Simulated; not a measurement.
# Mo3C2: one candidate structure

Aim: relax Mo3C2 from this start, La2O3 type (P321, No. 150), and see where it ends.

Program: an electronic-structure code. Level of theory: DFT PBE, scalar-relativistic, plane waves, PAW. These are calculated values, not measurements.

## Step 1: The system as given

It takes space group P321 (No. 150, trigonal). The conventional cell has a = 3.490 Å, b = 3.490 Å, c = 5.435 Å, α = 90.00°, β = 90.00°, γ = 120.00°. Around Mo (site symmetry 2) lie 2 Mo at 1.51 Å and 2 C at 1.90 Å. C (site symmetry 3) has 3 Mo at 1.90 Å as nearest neighbours.

As a file:

```
CELL_PARAMETERS angstrom
3.49017 0.00000 0.00000
-1.74509 3.02258 0.00000
0.00000 0.00000 5.43508
ATOMIC_POSITIONS crystal
Mo 0.25000 0.25000 0.00000
Mo 0.75000 0.00000 0.00000
Mo 0.00000 0.75000 0.00000
C 0.33333 0.66667 0.25000
C 0.66667 0.33333 0.75000
```

## Step 2: A first look at the start

File input.yaml:

```yaml
crystal:
  lattice:
    - [3.4901742712, 0.0, 0.0]
    - [-1.7450871356, 3.0225795825, 0.0]
    - [0.0, 0.0, 5.4350804468]
  atoms:
    - { symbol: Mo, position: [0.25, 0.25, 0.0] }
    - { symbol: Mo, position: [0.75, 0.0, 0.0] }
    - { symbol: Mo, position: [0.0, 0.75, 0.0] }
    - { symbol: C, position: [0.3333333333, 0.6666666667, 0.25] }
    - { symbol: C, position: [0.6666666667, 0.3333333333, 0.75] }
basis:
  ecutwfc: 420
kpoints:
  mp_grid: { grid: [6, 6, 4] }
hamiltonian:
  xc: pbe
scf:
  occupations: { method: gaussian, width: 0.1 }
  lower_state_search: "off"
output:
  forces: true
  stress: true
  eigenvalues: true
```

On the command line:

```sh
$ dft run input.yaml --threads 1 --pin off --max-ram 2560MiB --backend cpu --events-out ev --progress --plain --runs-dir out
```

Standard output, cut to the lines that bear on the results:

```text
[...]
SCF converged after 8 iterations
Free energy (F): -15281.432043 eV
[...]
E sigma→0 (E₀):  -15281.427014 eV
Entropy (-TS):   -0.010057 eV (-2.011 meV/atom)
Fermi energy:    18.129134 eV
[...]
--- Forces (eV/Å), atoms counted from 1 ---
  atom   1  Mo    76.80840146   133.03605377     0.00000000
  atom   2  Mo  -153.61680291    -0.00000000    -0.00000000
  atom   3  Mo    76.80840146  -133.03605377    -0.00000000
  atom   4  C      0.00000000     0.00000000     9.32632777
  atom   5  C      0.00000000    -0.00000000    -9.32632777
[...]
--- Stress (GPa, compression-positive) ---
      803.402094       0.000000       0.000000
        0.000000     803.402094       0.000000
        0.000000       0.000000      70.519779
  P = ⅓ Tr σ = 559.1080 GPa (5591.080 kbar)
--- Band table (eV; the first three rows and the last of 24) ---
[...]
```

It took 4.5 s on 1 thread of Arm Neoverse V2, shared host; peak memory 0.29 GiB.

Read-out: pressure 559.1 GPa, largest force 153.62 eV/Å, gap on this mesh none (metal). Stress or forces are large, so a loose relaxation on a coarse mesh comes first.

## Step 3: Rough relaxation on the coarse mesh

input.yaml, as its differences from that of step 2:

```diff
@@ -24 +24,6 @@
   eigenvalues: true
+relax:
+  adjacent_minimum: "off"
+  f_tol: 0.04
+  max_steps: 70
+  cell: { stress_tol: 0.4 }
```

On the command line:

```sh
$ dft run input.yaml --threads 1 --pin off --max-ram 2560MiB --backend cpu --events-out ev --progress --plain --runs-dir out
```

Standard output:

```text
Warning: RAYON_NUM_THREADS=1 ignored (pool sized by the plan → 1); use --threads N
Engine: dft, aarch64-unknown-linux-gnu
Pseudopotentials: kind: paw
Pseudopotential: Mo, paw, valence charge 14, recommended cutoff 420 eV (normal), Mo.paw
Pseudopotential: C, paw, valence charge 4, recommended cutoff 420 eV (normal), C.paw
Functional definition: PBE
  parameter kappa = 0.804
  parameter beta = 0.06672455060314922
  exchange = pbe_x(kappa = kappa, mu = beta*pi^2/3)
  correlation = pbe_c(beta = beta)
Crystal: 5 atoms, lattice volume = 57.336 Å³
Basis set: ecut = 420 eV, 1105 PW (Γ), exchange–correlation on 48×48×80 points (8 copies of the dense FFT grid, shifted against one another)
Bands: 30, of which v1, the nominal top of the filled ones, is band 25 counted from 1 (24 counted from 0)
Symmetry: 6 space group operations
Space group: P321 (ITA 150), of the structure as read, at distance tolerance 3.9e-5 Å
k-points: 24 of 144 (time reversal used)
Non-local potential: Mo, projectors of the file, l = 0: 3, l = 1: 2, l = 2: 2, l = 3: 1
Non-local potential: C, projectors of the file, l = 0: 2, l = 1: 2, l = 2: 1
PAW form: soft (Blöchl's): semilocal exchange-correlation on the pseudo side does not see the compensation charge
PAW one-centre angular grid: Mo, 590 points (default); XC on 64 Gauss nodes
PAW one-centre angular grid: C, 110 points (default); XC on 64 Gauss nodes
Initial density: superposition of atomic densities (neutral atoms: chi_scale 0, normalization atom), corrected by the library's trained network
Initial wavefunctions: pseudopotential atomic-orbital guess
Functional: x = pbe(κ = 0.804, μ = 0.2195149727645171), c = pbe(β = 0.06672455060314922)
SCF iter   1: F=—  HF=-15287.938573 eV  |F-HF|=—  |Δ(HF+E_count)|=         —  Δρ=1.81e-1  dr2=3.82e1  ethr=1.77e-3  ⟨swp⟩=7.9  Hψ=4512  notcnv=0
preconditioner: auto → LDOS  [metal: Δε(μ)=0.045 eV  Ē_g=9.535 eV  σ=0.100 eV  W_gap=0.25  n_scr=22 (ndim 8)  ℏωp=25.0 eV  f_vac=0.190  D(μ)=2.61/eV (n_scr^D=22)  β→1.0]
SCF iter   2: F=—  HF=-15284.165401 eV  |F-HF|=—  |Δ(HF+E_count)|=    3.77e0  Δρ=1.23e-1  dr2=9.66e0  ethr=1.77e-3  ⟨swp⟩=5.0  Hψ=2609  notcnv=0  defer=11
SCF iter   3: F=—  HF=-15281.474539 eV  |F-HF|=—  |Δ(HF+E_count)|=    2.69e0  Δρ=1.93e-2  dr2=2.11e-1  ethr=1.77e-3  ⟨swp⟩=4.0  Hψ=2133  notcnv=0  defer=16
SCF iter   4: F=—  HF=-15281.427129 eV  |F-HF|=—  |Δ(HF+E_count)|=   4.74e-2  Δρ=4.92e-3  dr2=9.77e-3  ethr=4.22e-4  ⟨swp⟩=2.4  Hψ=1445  notcnv=0  defer=16
SCF iter   5: F=—  HF=-15281.431730 eV  |F-HF|=—  |Δ(HF+E_count)|=   4.60e-3  Δρ=9.92e-4  dr2=4.45e-4  ethr=1.95e-5  ⟨swp⟩=3.0  Hψ=1439  notcnv=0  defer=16
SCF iter   6: F=—  HF=-15281.432043 eV  |F-HF|=—  |Δ(HF+E_count)|=   3.13e-4  Δρ=1.93e-4  dr2=2.21e-5  ethr=8.90e-7  ⟨swp⟩=2.3  Hψ=1314  notcnv=0  defer=16
SCF iter   7: F=—  HF=-15281.432043 eV  |F-HF|=—  |Δ(HF+E_count)|=   9.03e-8  Δρ=7.18e-5  dr2=2.73e-6  ethr=4.43e-8  ⟨swp⟩=3.0  Hψ=1517  notcnv=0  defer=16
SCF iter   8: F=-15281.432043 eV  HF=-15281.432043 eV  |F-HF|=5.63e-8  |Δ(HF+E_count)|=   2.99e-7  Δρ=1.18e-5  dr2=3.36e-8  ethr=2.00e-10  ⟨swp⟩=11.9  Hψ=5026  notcnv=0
SCF 1 converged in 8 iterations: F = -15281.432043 eV  dr2 = 3.36e-8
relax step   1: F+E_penalty+E_count = -15281.43204273 eV  Δ(F+E_penalty+E_count) = +0.000e0 eV  max|allowed force component| = 1.536e2 eV/Å  Δτ_max = 0.0000 Å  P = +559.108 GPa  Ω = 57.336 Å³  (8 SCF iters, dr2 threshold 1.00e-7 eV, accepted)
[... from here on, the SCF cycles and remarks between the steps are left out ...]
relax step   2: F+E_penalty+E_count = -15334.12657135 eV  Δ(F+E_penalty+E_count) = -5.269e1 eV  max|allowed force component| = 1.277e1 eV/Å  Δτ_max = 0.1951 Å  P = +235.705 GPa  Ω = 62.182 Å³  energy of the carried Pulay correction = -1.622e-2 eV  (8 SCF iters, dr2 threshold 5.00e-7 eV, accepted)
relax step   3: F+E_penalty+E_count = -15345.38581748 eV  Δ(F+E_penalty+E_count) = -1.126e1 eV  max|allowed force component| = 7.761e0 eV/Å  Δτ_max = 0.0578 Å  P = +130.486 GPa  Ω = 71.142 Å³  energy of the carried Pulay correction = -4.300e-2 eV  (7 SCF iters, dr2 threshold 5.00e-7 eV, accepted)
relax step   4: F+E_penalty+E_count = -15351.70150311 eV  Δ(F+E_penalty+E_count) = -6.316e0 eV  max|allowed force component| = 4.323e0 eV/Å  Δτ_max = 0.0162 Å  P = +76.224 GPa  Ω = 78.063 Å³  energy of the carried Pulay correction = -6.130e-2 eV  (7 SCF iters, dr2 threshold 5.00e-7 eV, accepted)
relax step   5: F+E_penalty+E_count = -15355.56728076 eV  Δ(F+E_penalty+E_count) = -3.866e0 eV  max|allowed force component| = 2.462e0 eV/Å  Δτ_max = 0.0120 Å  P = +41.538 GPa  Ω = 84.768 Å³  energy of the carried Pulay correction = -7.737e-2 eV  (7 SCF iters, dr2 threshold 5.00e-7 eV, accepted)
relax step   6: F+E_penalty+E_count = -15357.76113448 eV  Δ(F+E_penalty+E_count) = -2.194e0 eV  max|allowed force component| = 1.601e0 eV/Å  Δτ_max = 0.1642 Å  P = +25.485 GPa  Ω = 92.728 Å³  energy of the carried Pulay correction = -9.464e-2 eV  (6 SCF iters, dr2 threshold 5.00e-7 eV, accepted)
relax step   7: F+E_penalty+E_count = -15358.97553970 eV  Δ(F+E_penalty+E_count) = -1.214e0 eV  max|allowed force component| = 9.754e-1 eV/Å  Δτ_max = 0.0306 Å  P = +6.493 GPa  Ω = 95.559 Å³  energy of the carried Pulay correction = -1.004e-1 eV  (7 SCF iters, dr2 threshold 5.00e-7 eV, accepted)
relax step   8: F+E_penalty+E_count = -15359.22552501 eV  Δ(F+E_penalty+E_count) = -2.500e-1 eV  max|allowed force component| = 5.994e-1 eV/Å  Δτ_max = 0.0435 Å  P = +0.171 GPa  Ω = 93.998 Å³  energy of the carried Pulay correction = -9.723e-2 eV  (6 SCF iters, dr2 threshold 5.00e-7 eV, accepted)
relax step   9: F+E_penalty+E_count = -15359.35105711 eV  Δ(F+E_penalty+E_count) = -1.255e-1 eV  max|allowed force component| = 2.677e-1 eV/Å  Δτ_max = 0.0606 Å  P = -0.973 GPa  Ω = 90.239 Å³  energy of the carried Pulay correction = -8.943e-2 eV  (7 SCF iters, dr2 threshold 5.00e-7 eV, accepted)
relax step  10: F+E_penalty+E_count = -15359.48262467 eV  Δ(F+E_penalty+E_count) = -1.316e-1 eV  max|allowed force component| = 4.104e-1 eV/Å  Δτ_max = 0.0738 Å  P = -0.467 GPa  Ω = 85.725 Å³  energy of the carried Pulay correction = -7.954e-2 eV  (6 SCF iters, dr2 threshold 5.00e-7 eV, accepted)
relax step  11: F+E_penalty+E_count = -15359.68158689 eV  Δ(F+E_penalty+E_count) = -1.990e-1 eV  max|allowed force component| = 7.567e-1 eV/Å  Δτ_max = 0.0803 Å  P = +0.059 GPa  Ω = 81.130 Å³  energy of the carried Pulay correction = -6.884e-2 eV  (7 SCF iters, dr2 threshold 5.00e-7 eV, accepted)
relax step  12: F+E_penalty+E_count = -15360.02673214 eV  Δ(F+E_penalty+E_count) = -3.451e-1 eV  max|allowed force component| = 1.374e0 eV/Å  Δτ_max = 0.0824 Å  P = +0.491 GPa  Ω = 76.643 Å³  energy of the carried Pulay correction = -5.770e-2 eV  (7 SCF iters, dr2 threshold 5.00e-7 eV, accepted)
relax step  13: F+E_penalty+E_count = -15360.67579262 eV  Δ(F+E_penalty+E_count) = -6.491e-1 eV  max|allowed force component| = 2.373e0 eV/Å  Δτ_max = 0.0889 Å  P = +0.056 GPa  Ω = 72.293 Å³  energy of the carried Pulay correction = -4.618e-2 eV  (6 SCF iters, dr2 threshold 5.00e-7 eV, accepted)
relax step  14: F+E_penalty+E_count = -15361.73745013 eV  Δ(F+E_penalty+E_count) = -1.062e0 eV  max|allowed force component| = 3.499e0 eV/Å  Δτ_max = 0.0849 Å  P = +0.093 GPa  Ω = 67.922 Å³  energy of the carried Pulay correction = -3.381e-2 eV  (6 SCF iters, dr2 threshold 5.00e-7 eV, accepted)
relax step  15: F+E_penalty+E_count = -15362.96514585 eV  Δ(F+E_penalty+E_count) = -1.228e0 eV  max|allowed force component| = 4.723e0 eV/Å  Δτ_max = 0.0959 Å  P = +2.288 GPa  Ω = 63.485 Å³  energy of the carried Pulay correction = -2.036e-2 eV  (6 SCF iters, dr2 threshold 5.00e-7 eV, accepted)
relax step  16: F+E_penalty+E_count = -15364.22738918 eV  Δ(F+E_penalty+E_count) = -1.262e0 eV  max|allowed force component| = 5.821e0 eV/Å  Δτ_max = 0.1217 Å  P = +8.570 GPa  Ω = 58.961 Å³  energy of the carried Pulay correction = -5.586e-3 eV  (6 SCF iters, dr2 threshold 5.00e-7 eV, accepted)
relax step  17: F+E_penalty+E_count = -15365.35371198 eV  Δ(F+E_penalty+E_count) = -1.126e0 eV  max|allowed force component| = 5.300e0 eV/Å  Δτ_max = 0.2000 Å  P = +16.803 GPa  Ω = 55.620 Å³  energy of the carried Pulay correction = +6.079e-3 eV  (6 SCF iters, dr2 threshold 5.00e-7 eV, accepted)
relax step  18: F+E_penalty+E_count = -15366.22230534 eV  Δ(F+E_penalty+E_count) = -8.686e-1 eV  max|allowed force component| = 2.581e0 eV/Å  Δτ_max = 0.1970 Å  P = -5.626 GPa  Ω = 57.888 Å³  energy of the carried Pulay correction = -1.915e-3 eV  (6 SCF iters, dr2 threshold 5.00e-7 eV, accepted)
relax step  19: F+E_penalty+E_count = -15366.68889917 eV  Δ(F+E_penalty+E_count) = -4.666e-1 eV  max|allowed force component| = 7.394e-1 eV/Å  Δτ_max = 0.2000 Å  P = +0.163 GPa  Ω = 56.342 Å³  energy of the carried Pulay correction = +3.498e-3 eV  (6 SCF iters, dr2 threshold 5.00e-7 eV, accepted)
relax step  20: F+E_penalty+E_count = -15366.71491088 eV  Δ(F+E_penalty+E_count) = -2.601e-2 eV  max|allowed force component| = 1.677e-1 eV/Å  Δτ_max = 0.0665 Å  P = -3.112 GPa  Ω = 56.355 Å³  energy of the carried Pulay correction = +3.452e-3 eV  (6 SCF iters, dr2 threshold 5.00e-7 eV, accepted)
relax step  21: F+E_penalty+E_count = -15366.72500069 eV  Δ(F+E_penalty+E_count) = -1.009e-2 eV  max|allowed force component| = 1.205e-1 eV/Å  Δτ_max = 0.0117 Å  P = +1.472 GPa  Ω = 56.002 Å³  energy of the carried Pulay correction = +4.708e-3 eV  (6 SCF iters, dr2 threshold 5.00e-7 eV, accepted)
relax step  22: F+E_penalty+E_count = -15366.72616001 eV  Δ(F+E_penalty+E_count) = -1.159e-3 eV  max|allowed force component| = 1.209e-2 eV/Å  Δτ_max = 0.0106 Å  P = -0.022 GPa  Ω = 56.161 Å³  energy of the carried Pulay correction = +4.143e-3 eV  (6 SCF iters, dr2 threshold 5.00e-7 eV, accepted)
relax step  23: F+E_penalty+E_count = -15368.17274609 eV  Δ(F+E_penalty+E_count) = -1.447e0 eV  max|allowed force component| = 1.445e-2 eV/Å  Δτ_max = 0.0000 Å  P = +21.778 GPa  Ω = 56.161 Å³  stress off target by 3.28e1 GPa  SCF on the basis re-selected at this cell (its energy is not comparable with the rows above)  (7 SCF iters)
relax step  24: F+E_penalty+E_count = -15368.60493153 eV  Δ(F+E_penalty+E_count) = -4.322e-1 eV  max|allowed force component| = 1.007e-1 eV/Å  Δτ_max = 0.0093 Å  P = +8.363 GPa  Ω = 58.396 Å³  energy of the carried Pulay correction = -3.038e-3 eV  (6 SCF iters, dr2 threshold 5.00e-7 eV, accepted)
relax step  25: F+E_penalty+E_count = -15368.72810495 eV  Δ(F+E_penalty+E_count) = -1.232e-1 eV  max|allowed force component| = 4.800e-3 eV/Å  Δτ_max = 0.0239 Å  P = -1.285 GPa  Ω = 60.781 Å³  energy of the carried Pulay correction = -6.151e-3 eV  (6 SCF iters, dr2 threshold 5.00e-7 eV, accepted)
relax step  26: F+E_penalty+E_count = -15368.72976590 eV  Δ(F+E_penalty+E_count) = -1.661e-3 eV  max|allowed force component| = 1.210e-2 eV/Å  Δτ_max = 0.0021 Å  P = +0.579 GPa  Ω = 60.358 Å³  energy of the carried Pulay correction = -5.610e-3 eV  (6 SCF iters, dr2 threshold 5.00e-7 eV, accepted)
relax step  27: F+E_penalty+E_count = -15368.72989666 eV  Δ(F+E_penalty+E_count) = -1.308e-4 eV  max|allowed force component| = 3.351e-3 eV/Å  Δτ_max = 0.0003 Å  P = +0.014 GPa  Ω = 60.476 Å³  energy of the carried Pulay correction = -5.761e-3 eV  (6 SCF iters, dr2 threshold 5.00e-7 eV, accepted)
relax step  28: F+E_penalty+E_count = -15368.73970578 eV  Δ(F+E_penalty+E_count) = -9.809e-3 eV  max|allowed force component| = 2.501e-3 eV/Å  Δτ_max = 0.0000 Å  P = +0.183 GPa  Ω = 60.476 Å³  stress off target by 2.80e-1 GPa  SCF on the basis re-selected at this cell (its energy is not comparable with the rows above)  (6 SCF iters)
basis re-selected at this cell: Δ(F+E_penalty+E_count) = -9.809e-3 eV, ΔP = +0.170 GPa vs the last step (what re-selecting the basis moved, of the pressure what is left beyond the Pulay correction that the steps carried, after the strain that the cell walked since its last selection, with what the two solves' SCF thresholds leave and, on support functions, any second-order correction that the steps lacked; it is no measure of the basis error at this ecutwfc). The dense FFT grid was sized anew with the basis: this SCF ran on 36×36×20 points, the steps before it on 32×32×20, so part of this shift can come from that change (see relax.cell in the input reference). This SCF's stress stands 2.80e-1 GPa from its target on what of the cell is left free (relax.cell.stress_tol is 4.00e-1 GPa) and its largest allowed force component is 2.50e-3 eV/Å (relax.f_tol is 4.00e-2 eV/Å): within both
SCF converged after 6 iterations
Free energy (F): -15368.739706 eV
Harris-Foulkes:  -15368.739706 eV  (|F-HF|=3.64e-12)
Internal energy: -15368.725605 eV  (E = F + TS)
E sigma→0 (E₀):  -15368.732655 eV
Entropy (-TS):   -0.014101 eV (-2.820 meV/atom)
Fermi energy:    18.756229 eV
--- Per-component energies (eV) ---
  E_band       = -185.272687
  E_kinetic    = 1501.295554
  E_local      = -2766.212211  (includes V_loc(G=0)·N_el)
  E_nonlocal   = 480.428371
  E_hartree    = 924.856165
  E_xc         = -647.283669
  E_vxc        = -807.253574  (∫ρ·V_xc dr)
  E_paw        = -9800.850371  (= ΣΔE_a)
  E_vpaw       = -443.243303  (= ΣTr[D̂ρ^β])
  E_aug_tail   = 0.000151  (compensation charges beyond the density's cutoff)
  E_ewald      = -5060.959595
  E_smearing   = -0.014101  (= −TS)
  E_closure    = -0.000000  (closes the sum)
  Σ components = -15368.739706   (vs F -15368.739706, Δ=0.00e0)
--- Forces (eV/Å), atoms counted from 1 ---
  atom   1  Mo    -0.00125035    -0.00216568     0.00000000
  atom   2  Mo     0.00250071    -0.00000000    -0.00000000
  atom   3  Mo    -0.00125035     0.00216568    -0.00000000
  atom   4  C     -0.00000000     0.00000000     0.00071887
  atom   5  C      0.00000000    -0.00000000    -0.00071887
  max |Σ_I F_I| component: 1.99e-16 eV/Å
--- Stress (GPa, compression-positive) ---
        0.279772      -0.000000       0.000000
       -0.000000       0.279772      -0.000000
        0.000000      -0.000000      -0.009341
  P = ⅓ Tr σ = 0.1834 GPa (1.834 kbar)
--- Band table (eV; the first three rows and the last of 24) ---
  k-point 0: bands = ["-42.5666", "-42.4076", "-42.4076", "-16.9462", "-16.8061", "-16.8061", "-16.7643", "-16.3755", "-16.2196", "-16.2196", "-16.1326", "-16.1326", "5.7472", "8.4978", "13.2984", "13.2984", "14.5084", "14.6745", "14.7656", "14.7656", "15.6171", "16.3760", "16.8297", "16.8297", "18.7532", "18.7532", "19.9571", "19.9571", "21.0261", "21.0261"]
[... 3 lines left out ...]
--- Relaxed structure (26 steps of the walk, 26 accepted, 2 SCFs on fresh bases) ---
  F+E_penalty+E_count = -15368.73970578 eV   max|allowed force component| = 2.501e-3 eV/Å   (the final SCF, on the basis selected at the relaxed cell)
  cell:  # Å, volume = 60.4759 Å³
    - [4.945242612468706, 3.2140010950914916e-33, 1.4163394656335384e-33]
    - [-2.472621306234353, 4.282705730275224, -6.456378841856006e-18]
    - [-6.8995607726053245e-34, -1.1609599496968547e-17, 2.855462608424694]
  atoms:
    - { symbol: Mo, position: [0.3353285816649083, 0.3353285816649083, 2.3943429498887633e-18] }
    - { symbol: Mo, position: [0.6646714183350918, 4.878192824007724e-19, 6.3821858012021e-19] }
    - { symbol: Mo, position: [5.551115123125783e-17, 0.6646714183350919, -1.1179057896483443e-18] }
    - { symbol: C, position: [0.3333333333333333, 0.6666666666666667, 0.49998522955904345] }
    - { symbol: C, position: [0.6666666666666667, 0.33333333333333326, 0.5000147704409563] }
```

Wall time 1.8 min (1 thread of Arm Neoverse V2, shared host); peak memory 0.35 GiB.

Step by step:

| step | E - E(step 1) (eV/cell) | largest force component (eV/Å) | pressure (GPa) | volume (Å³) |
| --- | --- | --- | --- | --- |
| 1 | 0.0000 | 153.6168 | 559.11 | 57.34 |
| 2 | -52.6945 | 12.7684 | 235.70 | 62.18 |
| 3 | -63.9538 | 7.7606 | 130.49 | 71.14 |
| 4 | -70.2695 | 4.3227 | 76.22 | 78.06 |
| 5 | -74.1352 | 2.4616 | 41.54 | 84.77 |
| 6 | -76.3291 | 1.6007 | 25.48 | 92.73 |
| 7 | -77.5435 | 0.9754 | 6.49 | 95.56 |
| 8 | -77.7935 | 0.5994 | 0.17 | 94.00 |
| 9 | -77.9190 | 0.2676 | -0.97 | 90.24 |
| 10 | -78.0506 | 0.4104 | -0.47 | 85.72 |
| 11 | -78.2495 | 0.7567 | 0.06 | 81.13 |
| 12 | -78.5947 | 1.3744 | 0.49 | 76.64 |
| 13 | -79.2437 | 2.3728 | 0.06 | 72.29 |
| 14 | -80.3054 | 3.4987 | 0.09 | 67.92 |
| 15 | -81.5331 | 4.7227 | 2.29 | 63.48 |
| 16 | -82.7953 | 5.8212 | 8.57 | 58.96 |
| 17 | -83.9217 | 5.3003 | 16.80 | 55.62 |
| 18 | -84.7903 | 2.5805 | -5.63 | 57.89 |
| 19 | -85.2569 | 0.7394 | 0.16 | 56.34 |
| 20 | -85.2829 | 0.1677 | -3.11 | 56.36 |
| 21 | -85.2930 | 0.1205 | 1.47 | 56.00 |
| 22 | -85.2941 | 0.0121 | -0.02 | 56.16 |
| 23 | -86.7407 | 0.0144 | 21.78 | 56.16 |
| 24 | -87.1729 | 0.1007 | 8.36 | 58.40 |
| 25 | -87.2961 | 0.0048 | -1.28 | 60.78 |
| 26 | -87.2977 | 0.0121 | 0.58 | 60.36 |
| 27 | -87.2979 | 0.0034 | 0.01 | 60.48 |
| 28 | -87.3077 | 0.0025 | 0.18 | 60.48 |

Step 1 is the start. Steps 23, 28 each repeat the geometry before them on a plane-wave basis chosen anew, so the energy can jump there without any move.

|  | before | after | change |
| --- | --- | --- | --- |
| a (Å) | 3.490 | 4.945 | +41.7 % |
| b (Å) | 3.490 | 4.945 | +41.7 % |
| c (Å) | 5.435 | 2.855 | -47.5 % |
| volume (Å³/atom) | 11.47 | 12.10 | +5.5 % |
| shortest distance (Å) | 1.511 | 2.177 | +44.1 % |
| space group (0.01 Å) | P321 | P-62m | changed |

(Continued in part 2 of 3.)
